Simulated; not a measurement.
# Ca7Pd: from a guess to a relaxed structure

The task: take a trial cell of Ca7Pd to zero force and stress.

Method: DFT PBE, scalar-relativistic, plane waves, PAW.

## 1. The starting structure

The structure is cubic, space group I-43m (No. 217). Conventional cell: a = 7.595 Å, b = 7.595 Å, c = 7.595 Å, α = 90.00°, β = 90.00°, γ = 90.00°. Ca (site symmetry -42m) has 8 Ca at 3.15 to 3.51 Å in its first shell of neighbours. Around Ca (site symmetry 3m) lie 1 Pd at 2.74 Å and 3 Ca at 3.15 Å. Pd (site symmetry -43m) is surrounded by 4 Ca at 2.74 Å.

Coordinates:

```cif
data_structure
_symmetry_space_group_name_H-M 'P 1'
_symmetry_Int_Tables_number 1
_cell_length_a 6.5772
_cell_length_b 6.5772
_cell_length_c 6.5772
_cell_angle_alpha 109.471
_cell_angle_beta 109.471
_cell_angle_gamma 109.471
_cell_volume 219.03
loop_
_atom_site_label
_atom_site_type_symbol
_atom_site_fract_x
_atom_site_fract_y
_atom_site_fract_z
_atom_site_occupancy
Ca1 Ca 0.00000 0.50000 0.50000 1
Ca2 Ca 0.50000 0.00000 0.50000 1
Ca3 Ca 0.50000 0.50000 0.00000 1
Ca4 Ca 0.41720 0.41720 0.41720 1
Ca5 Ca 0.00000 0.00000 0.58280 1
Ca6 Ca 0.00000 0.58280 0.00000 1
Ca7 Ca 0.58280 0.00000 0.00000 1
Pd1 Pd 0.00000 0.00000 0.00000 1
```

Recipe of the guess: random cell by space group and Wyckoff sites (I-43m, No. 217). Its size is a rough estimate.

## 2. Probe: one point on a coarse mesh

input.yaml reads:

```yaml
crystal:
  lattice:
    - [-3.79734198, 3.79734198, 3.79734198]
    - [3.79734198, -3.79734198, 3.79734198]
    - [3.79734198, 3.79734198, -3.79734198]
  atoms:
    - { symbol: Ca, position: [0.0, 0.5, 0.5] }
    - { symbol: Ca, position: [0.5, 0.0, 0.5] }
    - { symbol: Ca, position: [0.5, 0.5, 0.0] }
    - { symbol: Ca, position: [0.41720214, 0.41720214, 0.41720214] }
    - { symbol: Ca, position: [0.0, 0.0, 0.58279786] }
    - { symbol: Ca, position: [0.0, 0.58279786, 0.0] }
    - { symbol: Ca, position: [0.58279786, 0.0, 0.0] }
    - { symbol: Pd, position: [0.0, 0.0, 0.0] }
basis:
  ecutwfc: 420
kpoints:
  mp_grid: { grid: [4, 4, 4] }
hamiltonian:
  xc: pbe
scf:
  occupations: { method: gaussian, width: 0.1 }
  lower_state_search: "off"
output:
  forces: true
  stress: true
  eigenvalues: true
```

Started as:

```sh
dft run input.yaml --threads 1 --pin off --max-ram 2560MiB --backend cpu --events-out ev --progress --plain --runs-dir out
```

What it wrote, shortened:

```text
Warning: RAYON_NUM_THREADS=1 ignored (pool sized by the plan → 1); use --threads N
[...]
Pseudopotentials: kind: paw
Pseudopotential: Ca, paw, valence charge 10, recommended cutoff 420 eV (normal), Ca.paw
Pseudopotential: Pd, paw, valence charge 18, recommended cutoff 420 eV (normal), Pd.paw
Functional definition: PBE
[...]
Crystal: 8 atoms, lattice volume = 219.028 Å³
Basis set: ecut = 420 eV, 4213 PW (Γ), exchange–correlation on 90×90×90 points (8 copies of the dense FFT grid, shifted against one another)
Bands: 53, of which v1, the nominal top of the filled ones, is band 44 counted from 1 (43 counted from 0)
Symmetry: 24 space group operations
Space group: I-43m (ITA 217), of the structure as read, at distance tolerance 6.0e-5 Å
[...]
Entropy (-TS):   -0.029168 eV (-3.646 meV/atom)
Fermi energy:    8.731445 eV
[...]
--- Forces (eV/Å), atoms counted from 1 ---
  atom   1  Ca    -0.00000000     0.00000000    -0.00000000
  atom   2  Ca    -0.00000000    -0.00000000     0.00000000
  atom   3  Ca    -0.00000000    -0.00000000    -0.00000000
  atom   4  Ca     0.39582505     0.39582505     0.39582505
  atom   5  Ca    -0.39582505    -0.39582505     0.39582505
  atom   6  Ca    -0.39582505     0.39582505    -0.39582505
  atom   7  Ca     0.39582505    -0.39582505    -0.39582505
  atom   8  Pd    -0.00000000    -0.00000000     0.00000000
[...]
--- Stress (GPa, compression-positive) ---
        9.684085       0.000000       0.000000
       -0.000000       9.684085       0.000000
        0.000000      -0.000000       9.684085
  P = ⅓ Tr σ = 9.6841 GPa (96.841 kbar)
--- Band table (eV; the first three rows and the last of 8) ---
[...]
```

It took 2.4 s on 1 thread of AMD EPYC 9R45 (Zen 5), shared host; peak memory 0.47 GiB.

The probe gives pressure 9.7 GPa, largest force 0.69 eV/Å, gap on this mesh none (metal). A guess like this is first relaxed loosely on the coarse mesh.

## 3. A loose first relaxation

Changes to input.yaml since step 2:

```diff
@@ -27 +27,6 @@
   eigenvalues: true
+relax:
+  adjacent_minimum: "off"
+  f_tol: 0.04
+  max_steps: 70
+  cell: { stress_tol: 0.4 }
```

Started as:

```sh
dft run input.yaml --threads 1 --pin off --max-ram 2560MiB --backend cpu --events-out ev --progress --plain --runs-dir out
```

What it wrote:

```text
Warning: RAYON_NUM_THREADS=1 ignored (pool sized by the plan → 1); use --threads N
Engine: dft, x86_64-unknown-linux-gnu
[... 4 set-up lines as earlier in the session ...]
  parameter kappa = 0.804
  parameter beta = 0.06672455060314922
  exchange = pbe_x(kappa = kappa, mu = beta*pi^2/3)
  correlation = pbe_c(beta = beta)
Crystal: 8 atoms, lattice volume = 219.028 Å³
Basis set: ecut = 420 eV, 4213 PW (Γ), exchange–correlation on 90×90×90 points (8 copies of the dense FFT grid, shifted against one another)
Bands: 53, of which v1, the nominal top of the filled ones, is band 44 counted from 1 (43 counted from 0)
[... 2 set-up lines as earlier in the session ...]
k-points: 8 of 64 (time reversal used)
Non-local potential: Ca, projectors of the file, l = 0: 3, l = 1: 2, l = 2: 2
Non-local potential: Pd, projectors of the file, l = 0: 2, l = 1: 2, l = 2: 2, l = 3: 1
PAW form: soft (Blöchl's): semilocal exchange-correlation on the pseudo side does not see the compensation charge
PAW one-centre angular grid: Ca, 110 points (default); XC on 64 Gauss nodes
PAW one-centre angular grid: Pd, 590 points (default); XC on 64 Gauss nodes
Initial density: superposition of atomic densities (neutral atoms: chi_scale 0, normalization atom), corrected by the library's trained network
Initial wavefunctions: pseudopotential atomic-orbital guess
Functional: x = pbe(κ = 0.804, μ = 0.2195149727645171), c = pbe(β = 0.06672455060314922)
SCF iter   1: F=—  HF=-19688.972610 eV  |F-HF|=—  |Δ(HF+E_count)|=         —  Δρ=4.61e-3  dr2=1.43e-1  ethr=1.77e-3  ⟨swp⟩=9.4  Hψ=1874  notcnv=0
preconditioner: auto → Kerker (q_TF=auto, 2.344 Å⁻¹)  [metal: Δε(μ)=0.084 eV  Ē_g=3.020 eV  σ=0.100 eV  W_gap=0.45  n_scr=54 (ndim 8)  ℏωp=12.3 eV  f_vac=0.000  D(μ)=5.72/eV (n_scr^D=42)]
SCF iter   2: F=—  HF=-19688.964698 eV  |F-HF|=—  |Δ(HF+E_count)|=   7.91e-3  Δρ=2.84e-3  dr2=2.23e-2  ethr=1.62e-4  ⟨swp⟩=2.0  Hψ=564  notcnv=0
SCF iter   3: F=—  HF=-19688.961971 eV  |F-HF|=—  |Δ(HF+E_count)|=   2.73e-3  Δρ=1.09e-3  dr2=9.89e-3  ethr=2.53e-5  ⟨swp⟩=2.0  Hψ=454  notcnv=0  defer=2
SCF iter   4: F=—  HF=-19688.960591 eV  |F-HF|=—  |Δ(HF+E_count)|=   1.38e-3  Δρ=2.82e-4  dr2=6.16e-4  ethr=1.12e-5  ⟨swp⟩=2.0  Hψ=476  notcnv=0
SCF iter   5: F=—  HF=-19688.960522 eV  |F-HF|=—  |Δ(HF+E_count)|=   6.97e-5  Δρ=5.66e-5  dr2=1.09e-5  ethr=7.00e-7  ⟨swp⟩=2.0  Hψ=501  notcnv=0
SCF iter   6: F=—  HF=-19688.960706 eV  |F-HF|=—  |Δ(HF+E_count)|=   1.85e-4  Δρ=1.17e-5  dr2=5.00e-7  ethr=1.24e-8  ⟨swp⟩=2.1  Hψ=536  notcnv=0
SCF iter   7: F=-19688.960706 eV  HF=-19688.960706 eV  |F-HF|=1.21e-8  |Δ(HF+E_count)|=   2.66e-8  Δρ=3.16e-6  dr2=3.58e-8  ethr=1.14e-10  ⟨swp⟩=10.1  Hψ=1802  notcnv=0
SCF 1 converged in 7 iterations: F = -19688.960706 eV  dr2 = 3.58e-8
relax step   1: F+E_penalty+E_count = -19688.96070639 eV  Δ(F+E_penalty+E_count) = +0.000e0 eV  max|allowed force component| = 3.958e-1 eV/Å  Δτ_max = 0.0000 Å  P = +9.684 GPa  Ω = 219.028 Å³  (7 SCF iters, dr2 threshold 1.00e-7 eV, accepted)
Crystal: 8 atoms, lattice volume = 253.395 Å³
Basis set: ecut = 420 eV, 4921 PW (Γ), exchange–correlation on 90×90×90 points (8 copies of the dense FFT grid, shifted against one another)
Initial density: handed on by an earlier stage of this run
Initial wavefunctions: those handed on with the density
SCF iter   1: F=—  HF=-19691.050461 eV  |F-HF|=—  |Δ(HF+E_count)|=         —  Δρ=2.33e-2  dr2=3.80e0  ethr=3.10e-3  ⟨swp⟩=9.5  Hψ=1624  notcnv=0
preconditioner: auto → Resta (q_TF=auto, 2.287 Å⁻¹)  ε∞=12.7  [insulator: Δε(μ)=0.104 eV  Ē_g=3.340 eV  σ=0.100 eV  W_gap=0.54  n_scr=54 (ndim 8)  ℏωp=11.4 eV  f_vac=0.000  D(μ)=5.96/eV (n_scr^D=42)  ε∞_Penn≈12.7]
SCF iter   2: F=—  HF=-19690.466104 eV  |F-HF|=—  |Δ(HF+E_count)|=   5.84e-1  Δρ=1.35e-2  dr2=3.36e-1  ethr=3.10e-3  ⟨swp⟩=2.2  Hψ=640  notcnv=0  defer=12
SCF iter   3: F=—  HF=-19690.408127 eV  |F-HF|=—  |Δ(HF+E_count)|=   5.80e-2  Δρ=3.84e-3  dr2=1.11e-1  ethr=3.82e-4  ⟨swp⟩=2.1  Hψ=860  notcnv=0  defer=13
SCF iter   4: F=—  HF=-19690.387484 eV  |F-HF|=—  |Δ(HF+E_count)|=   2.06e-2  Δρ=1.82e-3  dr2=6.18e-3  ethr=1.26e-4  ⟨swp⟩=2.0  Hψ=498  notcnv=0  defer=13
SCF iter   5: F=—  HF=-19690.386607 eV  |F-HF|=—  |Δ(HF+E_count)|=   8.77e-4  Δρ=4.22e-4  dr2=5.70e-4  ethr=7.03e-6  ⟨swp⟩=2.0  Hψ=748  notcnv=0  defer=13
SCF iter   6: F=—  HF=-19690.386749 eV  |F-HF|=—  |Δ(HF+E_count)|=   1.41e-4  Δρ=1.78e-4  dr2=1.97e-4  ethr=6.48e-7  ⟨swp⟩=2.0  Hψ=774  notcnv=0  defer=14
SCF iter   7: F=—  HF=-19690.386725 eV  |F-HF|=—  |Δ(HF+E_count)|=   2.38e-5  Δρ=2.79e-5  dr2=2.75e-6  ethr=2.23e-7  ⟨swp⟩=2.0  Hψ=499  notcnv=0  defer=14
SCF iter   8: F=-19690.386725 eV  HF=-19690.386725 eV  |F-HF|=6.20e-9  |Δ(HF+E_count)|=   1.67e-7  Δρ=3.29e-6  dr2=3.97e-8  ethr=9.09e-10  ⟨swp⟩=10.8  Hψ=1670  notcnv=0
SCF 2 converged in 8 iterations: F = -19690.386725 eV  dr2 = 3.97e-8
relax step   2: F+E_penalty+E_count = -19690.38672462 eV  Δ(F+E_penalty+E_count) = -1.426e0 eV  max|allowed force component| = 1.633e-1 eV/Å  Δτ_max = 0.0324 Å  P = +3.639 GPa  Ω = 253.395 Å³  energy of the carried Pulay correction = -2.104e-3 eV  (8 SCF iters, dr2 threshold 8.00e-7 eV, accepted)
Crystal: 8 atoms, lattice volume = 279.487 Å³
Basis set: ecut = 420 eV, 5425 PW (Γ), exchange–correlation on 90×90×90 points (8 copies of the dense FFT grid, shifted against one another)
iter 1 solved again at ethr=2.08e-3 eV; its pass at ethr=3.10e-3 eV (dr2=1.83e0 eV) is discarded
SCF iter   1: F=—  HF=-19691.062701 eV  |F-HF|=—  |Δ(HF+E_count)|=         —  Δρ=1.60e-2  dr2=1.88e0  ethr=2.08e-3  ⟨swp⟩=1.0  Hψ=1997  notcnv=0
preconditioner: auto → Kerker (q_TF=auto, 2.250 Å⁻¹)  [metal: Δε(μ)=0.043 eV  Ē_g=2.971 eV  σ=0.100 eV  W_gap=0.24  n_scr=54 (ndim 8)  ℏωp=10.9 eV  f_vac=0.000  D(μ)=8.04/eV (n_scr^D=54)]
SCF iter   2: F=—  HF=-19690.797389 eV  |F-HF|=—  |Δ(HF+E_count)|=   2.65e-1  Δρ=8.35e-3  dr2=1.57e-1  ethr=2.08e-3  ⟨swp⟩=2.2  Hψ=583  notcnv=0
SCF iter   3: F=—  HF=-19690.770788 eV  |F-HF|=—  |Δ(HF+E_count)|=   2.66e-2  Δρ=2.73e-3  dr2=7.59e-2  ethr=1.78e-4  ⟨swp⟩=2.0  Hψ=838  notcnv=0  defer=1
SCF iter   4: F=—  HF=-19690.757127 eV  |F-HF|=—  |Δ(HF+E_count)|=   1.37e-2  Δρ=1.21e-3  dr2=6.74e-3  ethr=8.62e-5  ⟨swp⟩=2.0  Hψ=496  notcnv=0  defer=1
SCF iter   5: F=—  HF=-19690.755702 eV  |F-HF|=—  |Δ(HF+E_count)|=   1.43e-3  Δρ=2.92e-4  dr2=6.43e-4  ethr=7.65e-6  ⟨swp⟩=2.0  Hψ=746  notcnv=0  defer=1
SCF iter   6: F=—  HF=-19690.755785 eV  |F-HF|=—  |Δ(HF+E_count)|=   8.36e-5  Δρ=6.09e-5  dr2=3.58e-5  ethr=7.31e-7  ⟨swp⟩=2.0  Hψ=768  notcnv=0  defer=2
SCF iter   7: F=—  HF=-19690.755782 eV  |F-HF|=—  |Δ(HF+E_count)|=   3.03e-6  Δρ=1.92e-5  dr2=2.06e-6  ethr=4.07e-8  ⟨swp⟩=2.0  Hψ=513  notcnv=0  defer=2
SCF iter   8: F=-19690.755782 eV  HF=-19690.755782 eV  |F-HF|=4.05e-9  |Δ(HF+E_count)|=   1.37e-7  Δρ=2.34e-6  dr2=2.57e-8  ethr=9.09e-10  ⟨swp⟩=9.9  Hψ=1686  notcnv=0
SCF 3 converged in 8 iterations: F = -19690.755782 eV  dr2 = 2.57e-8
relax step   3: F+E_penalty+E_count = -19690.75578218 eV  Δ(F+E_penalty+E_count) = -3.691e-1 eV  max|allowed force component| = 6.096e-2 eV/Å  Δτ_max = 0.0296 Å  P = +0.803 GPa  Ω = 279.487 Å³  energy of the carried Pulay correction = -3.509e-3 eV  (8 SCF iters, dr2 threshold 8.00e-7 eV, accepted)
[... 11 lines left out ...]
relax step   4: F+E_penalty+E_count = -19690.78697530 eV  Δ(F+E_penalty+E_count) = -3.119e-2 eV  max|allowed force component| = 2.978e-2 eV/Å  Δτ_max = 0.0301 Å  P = +0.085 GPa  Ω = 287.354 Å³  energy of the carried Pulay correction = -3.904e-3 eV  (6 SCF iters, dr2 threshold 8.00e-7 eV, accepted)
[... 12 lines left out ...]
relax step   5: F+E_penalty+E_count = -19690.79235744 eV  Δ(F+E_penalty+E_count) = -5.382e-3 eV  max|allowed force component| = 1.716e-2 eV/Å  Δτ_max = 0.0302 Å  P = -0.047 GPa  Ω = 288.266 Å³  energy of the carried Pulay correction = -3.950e-3 eV  (8 SCF iters, accepted)
[... 12 lines left out ...]
relax step   6: F+E_penalty+E_count = -19690.79674695 eV  Δ(F+E_penalty+E_count) = -4.390e-3 eV  max|allowed force component| = 5.492e-3 eV/Å  Δτ_max = 0.0480 Å  P = -0.045 GPa  Ω = 287.142 Å³  energy of the carried Pulay correction = -3.894e-3 eV  (8 SCF iters, accepted)
Basis set: ecut = 420 eV, 5481 PW (Γ), exchange–correlation on 100×100×100 points (8 copies of the dense FFT grid, shifted against one another)
Initial wavefunctions: pseudopotential atomic-orbital guess (no wavefunctions were taken with the density)
iter 1 solved again at ethr=3.07e-6 eV; its pass at ethr=3.10e-3 eV (dr2=2.70e-3 eV) is discarded
SCF iter   1: F=—  HF=-19690.812007 eV  |F-HF|=—  |Δ(HF+E_count)|=         —  Δρ=3.82e-4  dr2=7.81e-5  ethr=3.07e-6  ⟨swp⟩=3.2  Hψ=3063  notcnv=0
preconditioner: auto → Kerker (q_TF=auto, 2.240 Å⁻¹)  [metal: Δε(μ)=0.063 eV  Ē_g=2.473 eV  σ=0.100 eV  W_gap=0.33  n_scr=54 (ndim 8)  ℏωp=10.7 eV  f_vac=0.000  D(μ)=6.77/eV (n_scr^D=42)]
SCF iter   2: F=—  HF=-19690.812393 eV  |F-HF|=—  |Δ(HF+E_count)|=   3.87e-4  Δρ=1.97e-4  dr2=7.03e-5  ethr=8.88e-8  ⟨swp⟩=2.0  Hψ=769  notcnv=0
SCF iter   3: F=—  HF=-19690.812522 eV  |F-HF|=—  |Δ(HF+E_count)|=   1.29e-4  Δρ=1.04e-4  dr2=9.81e-6  ethr=7.99e-8  ⟨swp⟩=2.0  Hψ=505  notcnv=0
SCF iter   4: F=—  HF=-19690.812528 eV  |F-HF|=—  |Δ(HF+E_count)|=   5.62e-6  Δρ=1.19e-5  dr2=2.81e-7  ethr=1.11e-8  ⟨swp⟩=2.0  Hψ=762  notcnv=0
SCF iter   5: F=—  HF=-19690.812284 eV  |F-HF|=—  |Δ(HF+E_count)|=   2.44e-4  Δρ=9.99e-7  dr2=5.49e-9  ethr=3.19e-10  ⟨swp⟩=2.0  Hψ=514  notcnv=0
SCF iter   6: F=-19690.812284 eV  HF=-19690.812284 eV  |F-HF|=3.86e-10  |Δ(HF+E_count)|=  7.09e-10  Δρ=2.93e-7  dr2=6.17e-10  ethr=5.82e-12  ⟨swp⟩=6.1  Hψ=1404  notcnv=0
SCF 7 converged in 6 iterations: F = -19690.812284 eV  dr2 = 6.17e-10
relax step   7: F+E_penalty+E_count = -19690.81228424 eV  Δ(F+E_penalty+E_count) = -1.554e-2 eV  max|allowed force component| = 5.554e-3 eV/Å  Δτ_max = 0.0000 Å  P = +0.079 GPa  Ω = 287.142 Å³  stress off target by 7.86e-2 GPa  SCF on the basis re-selected at this cell (its energy is not comparable with the rows above)  (6 SCF iters)
basis re-selected at this cell: Δ(F+E_penalty+E_count) = -1.554e-2 eV, ΔP = +0.123 GPa vs the last step (what re-selecting the basis moved, of the pressure what is left beyond the Pulay correction that the steps carried, after the strain that the cell walked since its last selection, with what the two solves' SCF thresholds leave and, on support functions, any second-order correction that the steps lacked; it is no measure of the basis error at this ecutwfc). The dense FFT grid was sized anew with the basis: this SCF ran on 50×50×50 points, the steps before it on 45×45×45, so part of this shift can come from that change (see relax.cell in the input reference). This SCF's stress stands 7.86e-2 GPa from its target on what of the cell is left free (relax.cell.stress_tol is 4.00e-1 GPa) and its largest allowed force component is 5.55e-3 eV/Å (relax.f_tol is 4.00e-2 eV/Å): within both
SCF converged after 6 iterations
Free energy (F): -19690.812284 eV
Harris-Foulkes:  -19690.812284 eV  (|F-HF|=3.86e-10)
Internal energy: -19690.778419 eV  (E = F + TS)
E sigma→0 (E₀):  -19690.795352 eV
Entropy (-TS):   -0.033865 eV (-4.233 meV/atom)
Fermi energy:    6.219012 eV
--- Per-component energies (eV) ---
  E_band       = -1501.260590
  E_kinetic    = 2449.962047
  E_local      = -9021.483107  (includes V_loc(G=0)·N_el)
  E_nonlocal   = 664.444939
  E_hartree    = 3294.319513
  E_xc         = -1121.737916
  E_vxc        = -1399.524289  (∫ρ·V_xc dr)
  E_paw        = -9759.427651  (= ΣΔE_a)
  E_vpaw       = -783.298052  (= ΣTr[D̂ρ^β])
  E_aug_tail   = 0.000165  (compensation charges beyond the density's cutoff)
  E_ewald      = -6196.856409
  E_smearing   = -0.033865  (= −TS)
  E_closure    = -0.000000  (closes the sum)
  Σ components = -19690.812284   (vs F -19690.812284, Δ=0.00e0)
--- Forces (eV/Å), atoms counted from 1 ---
  atom   1  Ca    -0.00000000     0.00000000    -0.00000000
  atom   2  Ca    -0.00000000     0.00000000     0.00000000
  atom   3  Ca    -0.00000000    -0.00000000     0.00000000
  atom   4  Ca     0.00555351     0.00555351     0.00555351
  atom   5  Ca    -0.00555351    -0.00555351     0.00555351
  atom   6  Ca    -0.00555351     0.00555351    -0.00555351
  atom   7  Ca     0.00555351    -0.00555351    -0.00555351
  atom   8  Pd    -0.00000000    -0.00000000     0.00000000
  max |Σ_I F_I| component: 1.45e-17 eV/Å
--- Stress (GPa, compression-positive) ---
        0.078619       0.000000      -0.000000
        0.000000       0.078619       0.000000
       -0.000000       0.000000       0.078619
  P = ⅓ Tr σ = 0.0786 GPa (0.786 kbar)
--- Band table (eV; the first three rows and the last of 8) ---
  k-point 0: bands = ["-77.3887", "-43.1299", "-43.1299", "-43.1299", "-35.6599", "-35.6496", "-35.6496", "-35.5777", "-35.5777", "-35.5777", "-35.5738", "-16.7750", "-16.7750", "-16.7750", "-16.7610", "-16.7610", "-16.7610", "-16.6437", "-16.6437", "-16.6437", "-16.5873", "-16.5873", "-16.5355", "-16.5355", "-16.5355", "-16.5194", "-16.5191", "-16.5191", "-16.5191", "-16.5183", "-16.5183", "-16.5183", "1.9374", "4.0936", "4.0936", "4.0936", "4.1135", "4.1135", "4.9299", "5.5181", "5.5181", "5.7747", "5.7747", "5.7747", "6.3374", "6.3374", "6.3374", "6.5612", "6.5612", "6.5612", "7.0506", "7.0506", "7.6330"]
  k-point 1: bands = ["-77.3887", "-43.1299", "-43.1299", "-43.1299", "-35.6577", "-35.6502", "-35.6499", "-35.5781", "-35.5777", "-35.5775", "-35.5751", "-16.7740", "-16.7682", "-16.7601", "-16.7453", "-16.7423", "-16.7308", "-16.6539", "-16.6437", "-16.6398", "-16.5901", "-16.5896", "-16.5577", "-16.5454", "-16.5417", "-16.5339", "-16.5302", "-16.5260", "-16.5247", "-16.5213", "-16.5194", "-16.5181", "2.2533", "4.0270", "4.0952", "4.1430", "4.1673", "4.1732", "4.5511", "5.1132", "5.3074", "5.4705", "5.6080", "5.7974", "6.3342", "6.4098", "6.6016", "6.6499", "6.8643", "6.9000", "7.3189", "7.3412", "7.6414"]
  k-point 2: bands = ["-77.3887", "-43.1299", "-43.1299", "-43.1299", "-35.6542", "-35.6522", "-35.6501", "-35.5784", "-35.5772", "-35.5772", "-35.5768", "-16.7710", "-16.7587", "-16.7444", "-16.7275", "-16.7125", "-16.6809", "-16.6681", "-16.6676", "-16.6323", "-16.6041", "-16.5831", "-16.5810", "-16.5635", "-16.5602", "-16.5484", "-16.5411", "-16.5276", "-16.5269", "-16.5228", "-16.5206", "-16.5183", "3.0778", "3.1804", "4.0969", "4.1657", "4.2340", "4.2786", "4.2789", "5.0103", "5.1138", "5.2311", "5.5047", "6.1137", "6.2474", "6.4453", "6.8522", "6.8594", "6.9021", "7.3907", "7.3987", "7.4162", "7.7083"]
  k-point 7: bands = ["-77.3887", "-43.1299", "-43.1299", "-43.1299", "-35.6517", "-35.6517", "-35.6501", "-35.5794", "-35.5794", "-35.5794", "-35.5747", "-16.7317", "-16.7317", "-16.7317", "-16.6610", "-16.6610", "-16.6610", "-16.6430", "-16.6430", "-16.6430", "-16.6280", "-16.6280", "-16.5938", "-16.5938", "-16.5938", "-16.5641", "-16.5641", "-16.5641", "-16.5572", "-16.5247", "-16.5247", "-16.5247", "3.8898", "3.8898", "3.9538", "4.2671", "4.2671", "4.2671", "4.3149", "4.3149", "4.3149", "4.7140", "4.7140", "6.7242", "6.7242", "6.7242", "6.8639", "6.8639", "6.8639", "7.5873", "7.6776", "7.6776", "7.6776"]
--- Relaxed structure (6 steps of the walk, 6 accepted, 1 SCFs on fresh bases) ---
  F+E_penalty+E_count = -19690.81228424 eV   max|allowed force component| = 5.554e-3 eV/Å   (the final SCF, on the basis selected at the relaxed cell)
  cell:  # Å, volume = 287.1423 Å³
    - [-4.156033754697581, 4.156033754697581, 4.156033754697581]
    - [4.156033754697581, -4.156033754697581, 4.156033754697581]
    - [4.156033754697581, 4.156033754697581, -4.156033754697581]
  atoms:
    - { symbol: Ca, position: [-4.092601131822876e-34, 0.5, 0.5] }
    - { symbol: Ca, position: [0.5, 2.2841285893044686e-19, 0.5] }
    - { symbol: Ca, position: [0.5, 0.5, 4.81482486096809e-35] }
    - { symbol: Ca, position: [0.44309162137761904, 0.44309162137761904, 0.44309162137761904] }
    - { symbol: Ca, position: [0.0, 0.0, 0.556908378622381] }
    - { symbol: Ca, position: [0.0, 0.556908378622381, 0.0] }
    - { symbol: Ca, position: [0.556908378622381, 0.0, 0.0] }
    - { symbol: Pd, position: [2.1666711874356403e-34, 2.2841285893044658e-19, 0.0] }
```

Run time: 19 s. Hardware: 1 thread of AMD EPYC 9R45 (Zen 5), shared host; peak memory 0.54 GiB.

Step by step:

```csv
step,energy from step 1 (eV/cell),largest force component (eV/Å),pressure (GPa),volume (Å³)
1,0.0000,0.3958,9.68,219.03
2,-1.4260,0.1633,3.64,253.40
3,-1.7951,0.0610,0.80,279.49
4,-1.8263,0.0298,0.09,287.35
5,-1.8317,0.0172,-0.05,288.27
6,-1.8360,0.0055,-0.04,287.14
7,-1.8516,0.0056,0.08,287.14
```

Step 1 is the start. Step 7 repeats the geometry before it on a plane-wave basis chosen anew for that cell, so its energy need not be comparable with the rows above.

Lengths and angles in the start's conventional setting:

|  | before | after | change |
| --- | --- | --- | --- |
| a (Å) | 7.595 | 8.312 | +9.4 % |
| b (Å) | 7.595 | 8.312 | +9.4 % |
| c (Å) | 7.595 | 8.312 | +9.4 % |
| volume (Å³/atom) | 27.38 | 35.89 | +31.1 % |
| shortest distance (Å) | 2.744 | 3.190 | +16.2 % |
| space group (0.01 Å) | I-43m | I-43m | same |

The run keeps the 24 symmetry operations of the start, so it could not have lowered the symmetry.

(Part 1 of 3 ends here.)
